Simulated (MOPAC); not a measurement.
# C2H8OSi2 (SMILES CC[Si]O[SiH3]): PM6-D3

Aim: a structure relaxation of C2H8OSi2. 

The calculation is run with MOPAC 23.2.5.

6 further runs of the same task are left out: 2 that didn't finish, 4 set aside as unsound or not needed.

## 1. The structure to begin with

C2H8OSi2 has 13 atoms, charge 0, and is taken as a singlet. SMILES: `CC[Si]O[SiH3]`. All atoms were displaced at random from a relaxed shape. The run starts from this shape.

Bond lengths: C1–C2 1.542 Å, C2–Si3 1.928 Å, Si3–O4 1.638 Å, O4–Si5 1.676 Å, C1–H6 1.146 Å, C1–H7 1.083 Å, C1–H8 1.072 Å, C2–H9 1.110 Å, C2–H10 1.082 Å, Si5–H11 1.484 Å, Si5–H12 1.472 Å, Si5–H13 1.476 Å. Some angles: C1–C2–Si3 111.8°, C2–Si3–O4 102.1°, Si3–O4–Si5 149.5°, C1–C2–H9 109.6°, C1–C2–H10 109.3°, Si3–C2–H9 107.3°, Si3–C2–H10 108.6°, C2–C1–H6 110.1°, C2–C1–H7 111.1°, C2–C1–H8 111.9°.

## 2. A structure relaxation at PM6-D3

The input, job.mop:

```
PM6-D3 MULLIK GNORM=0.02 SINGLET GRADIENTS DISP CYCLES=300 AUX(PRECISION=9) THREADS=1
C2H8OSi2 optimise

C     -1.697307    -0.141821    -0.056861
C     -0.790790    -1.146856     0.681903
Si     0.398752    -0.266452     1.917153
O      1.399765     0.549385     0.909132
Si     1.871274     0.942051    -0.650271
H     -1.058544     0.590753    -0.664634
H     -2.255053     0.467180     0.643528
H     -2.366587    -0.630875    -0.736314
H     -0.160551    -1.690097    -0.052621
H     -1.405655    -1.846198     1.233085
H      1.461695    -0.135464    -1.584872
H      1.250887     2.215246    -1.053172
H      3.343295     1.051341    -0.631466
```

Launch:

```
$ mopac job.mop
```

job.out:

```text
MOPAC v23.2.5
PM6-D3 CALCULATION RESULTS
[...]
 *  GNORM      - EXIT WHEN GRADIENT NORM DROPS BELOW 0.020
[...]
           Empirical Formula: C2 H8 O Si2  =    13 atoms
      MOLECULAR POINT GROUP   :   C1
[...]
 CYCLE:     1 TIME:   0.008 TIME LEFT:  2.00D  GRAD.:    73.940 HEAT: -57.71909
[...]
 CYCLE:   158 TIME:   0.008 TIME LEFT:  2.00D  GRAD.:     0.898 HEAT: -66.66102
[...]
     SCF FIELD WAS ACHIEVED
[...]
                              SUM =        -66.66102 KCAL/MOL = FINAL HEAT OF FORMATION
          TOTAL ENERGY            =       -792.04624 EV
          ELECTRONIC ENERGY       =      -2648.04015 EV
          CORE-CORE REPULSION     =       1855.99392 EV
          COSMO AREA              =        163.47 SQUARE ANGSTROMS
          COSMO VOLUME            =        161.58 CUBIC ANGSTROMS
          GRADIENT NORM           =          0.89776          =       0.24899 PER ATOM
          IONIZATION POTENTIAL    =          7.491897 EV
          HOMO LUMO ENERGIES (EV) =         -7.492 -0.493
          NO. OF FILLED LEVELS    =         15
          MOLECULAR WEIGHT        =        104.2556         POINT GROUP:  Cs
[...]
              NET ATOMIC CHARGES AND DIPOLE CONTRIBUTIONS
  ATOM NO.   TYPE          CHARGE      No. of ELECS.   s-Pop       p-Pop       d-Pop
    1          C          -0.390951        4.3910     1.07003     3.32092
    2          C          -0.534187        4.5342     1.09289     3.44130
    3         Si           0.411770        3.5882     1.78896     1.12109     0.67817
    4          O          -0.472944        6.4729     1.61723     4.85571
    5         Si           0.307743        3.6923     1.16546     1.69206     0.83473
    6          H           0.136014        0.8640     0.86399
    7          H           0.135963        0.8640     0.86404
    8          H           0.132148        0.8679     0.86785
    9          H           0.166946        0.8331     0.83305
   10          H           0.167247        0.8328     0.83275
   11          H          -0.021278        1.0213     1.02128
   12          H          -0.021261        1.0213     1.02126
[...]
 DIPOLE           X         Y         Z       TOTAL
 POINT-CHG.     0.883     0.117     0.262     0.928
 HYBRID        -1.888    -0.352    -0.427     1.967
 SUM           -1.005    -0.235    -0.165     1.045
[...]
 * JOB ENDED NORMALLY *
[...]
```

It took 1.4 s on 1 thread of Arm Neoverse N1, shared host.

Step by step:

```
step  energy from the first frame kept (eV)  largest force (eV/Å)
   0                                 0.0000                1.6923
   7                                -0.1355                0.3700
  14                                -0.2062                0.2518
  21                                -0.3203                0.1456
  28                                -0.3542                0.1019
  35                                -0.3602                0.0838
  42                                -0.3706                0.1152
  49                                -0.3769                0.1031
  56                                -0.3813                0.1400
  63                                -0.3860                0.0492
  70                                -0.3870                0.0080
  77                                -0.3871                0.0031
  84                                -0.3871                0.0046
  91                                -0.3873                0.0125
  98                                -0.3876                0.0031
 105                                -0.3876                0.0041
 112                                -0.3877                0.0061
 119                                -0.3878                0.0024
 126                                -0.3878                0.0060
 133                                -0.3878                0.0017
 140                                -0.3878                0.0013
 147                                -0.3878                0.0008
 154                                -0.3878                0.0028
 157                                -0.3878                0.0226
```

After the run. Bond lengths: C1–C2 1.520 Å, C2–Si3 1.880 Å, Si3–O4 1.646 Å, O4–Si5 1.671 Å, C1–H6 1.098 Å, C1–H7 1.098 Å, C1–H8 1.098 Å, C2–H9 1.120 Å, C2–H10 1.120 Å, Si5–H11 1.464 Å, Si5–H12 1.464 Å, Si5–H13 1.464 Å. Some angles: C1–C2–Si3 120.6°, C2–Si3–O4 131.2°, Si3–O4–Si5 178.3°, C1–C2–H9 110.3°, C1–C2–H10 110.4°, Si3–C2–H9 104.6°, Si3–C2–H10 104.8°, C2–C1–H6 112.1°, C2–C1–H7 112.0°, C2–C1–H8 111.1°.

## 3. Summary of results

Level: PM6-D3.

| quantity | value |
| --- | --- |
| total energy at the end | -29.10716 Eh |
| dipole moment | 1.05 D |
| HOMO energy | -7.49 eV |
| LUMO energy | -0.49 eV |
| HOMO–LUMO gap | 7.00 eV |
| dispersion energy | -8.30 kJ/mol |
| heat of formation | -66.7 kcal/mol |

At the final geometry: Bond lengths: C1–C2 1.520 Å, C2–Si3 1.880 Å, Si3–O4 1.646 Å, O4–Si5 1.671 Å, C1–H6 1.098 Å, C1–H7 1.098 Å, C1–H8 1.098 Å, C2–H9 1.120 Å, C2–H10 1.120 Å, Si5–H11 1.464 Å, Si5–H12 1.464 Å, Si5–H13 1.464 Å. Some angles: C1–C2–Si3 120.6°, C2–Si3–O4 131.2°, Si3–O4–Si5 178.3°, C1–C2–H9 110.3°, C1–C2–H10 110.4°, Si3–C2–H9 104.6°, Si3–C2–H10 104.8°, C2–C1–H6 112.1°, C2–C1–H7 112.0°, C2–C1–H8 111.1°. The optimisation stopped short of its gradient threshold. The optimisation took 157 steps and changed the energy by -0.388 eV.
